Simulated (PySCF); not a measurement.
# HF/ANO-RCC-VDZ (sfX2C) run of InH2BrO2 (SMILES [OH][In]([OH])[Br])

What is the vertical ionisation energy of InH2BrO2 at HF/ANO-RCC-VDZ (sfX2C)? 

The calculation is run with PySCF 2.14.0.

### Step 1. The structure to begin with

InH2BrO2 has 6 atoms, charge 0, and is taken as a singlet. As SMILES, `[OH][In]([OH])[Br]`. The coordinates come from a PBE0-D4/def2-TZVP relaxation. This is one conformer, not always the lowest.

Bond lengths: O1–In2 1.974 Å, In2–O3 1.974 Å, In2–Br4 2.428 Å, O1–H5 0.961 Å, O3–H6 0.961 Å. Angles: O1–In2–O3 121.8°, O1–In2–Br4 119.1°, O3–In2–Br4 119.1°, In2–O1–H5 112.8°, In2–O3–H6 112.8°.

### Step 2. The energy at HF/ANO-RCC-VDZ (sfX2C)

Contents of run.py:

```python
# [OH][In]([OH])[Br]
from pyscf import gto, scf

system = gto.M(
    atom='''
O     -2.019361     2.468171    -0.957713
In    -0.505880    -0.878723    -0.310104
O      2.807377    -1.248542     1.362682
Br    -2.782622    -4.644947    -1.607023
H     -0.970941     3.837467    -0.389473
H      3.550795     0.345253     1.814137
''',
    charge=0,
    unit='bohr',
    max_memory=1860,
    basis='ano-rcc-vdz',
    verbose=3,
)

mf = scf.RHF(system)
mf = mf.sfx2c1e()
mf.conv_tol = 1e-10
mf.kernel()
if not mf.converged:
    mf = mf.newton().run(mf.mo_coeff, mf.mo_occ)

e_final = mf.e_tot
print('Final energy', e_final)
```

Launch:

```
OMP_NUM_THREADS=1 python run.py
```

Log:

```text
converged SCF energy = -8633.68829220686
Final energy -8633.688292206862
```

It took 16 s on 1 thread of Arm Neoverse V1, shared host; peak memory 0.2 GiB.

### Step 3. The doublet cation

Contents of mol.xyz:

```xyz
6
BrH2InO2
O     -1.068600     1.306100    -0.506800
In    -0.267700    -0.465000    -0.164100
O      1.485600    -0.660700     0.721100
Br    -1.472500    -2.458000    -0.850400
H     -0.513800     2.030700    -0.206100
H      1.879000     0.182700     0.960000
```

Contents of input.py:

```python
from pyscf import gto

mol = gto.Mole()
mol.atom = 'mol.xyz'
mol.verbose = 3
mol.charge = 1
mol.max_memory = 1860
mol.basis = 'ano-rcc-vdz'
mol.spin = 1
mol.build()

myscf = mol.UHF()
myscf = myscf.x2c()
myscf.conv_tol = 1e-10
myscf.kernel()
if not myscf.converged:
    myscf = myscf.newton().run(myscf.mo_coeff, myscf.mo_occ)

e_final = myscf.e_tot
print('E = %.10f Eh' % e_final)
```

Launch:

```
OMP_NUM_THREADS=1 python input.py
```

Log:

```text
converged SCF energy = -8633.30429241894  <S^2> = 0.75206325  2S+1 = 2.0020622
E = -8633.3042924189 Eh
```

Wall time 17 s (1 thread of Arm Neoverse V1, shared host); peak memory 0.21 GiB.

### Step 4. Outcome

At HF/ANO-RCC-VDZ (sfX2C):

| quantity | value |
| --- | --- |
| singlet InH2BrO2: total energy | -8633.68829 Eh |
| singlet InH2BrO2: dipole moment | 3.88 D |
| singlet InH2BrO2: HOMO energy | -11.82 eV |
| singlet InH2BrO2: LUMO energy | 0.29 eV |
| singlet InH2BrO2: HOMO–LUMO gap | 12.10 eV |
| doublet cation: total energy | -8633.30429 Eh |
| doublet cation: HOMO energy (highest over α and β) | -17.61 eV |
| doublet cation: LUMO energy (lowest over α and β) | -9.24 eV |
| doublet cation: ⟨S²⟩ | 0.752 |
| vertical ionisation energy (to the doublet cation) | 10.449 eV |

**Reading.** Removing an electron at fixed nuclei costs 10.45 eV (1008 kJ/mol). −ε(HOMO) before ionisation, 11.82 eV, is 1.37 eV above this ionisation energy.
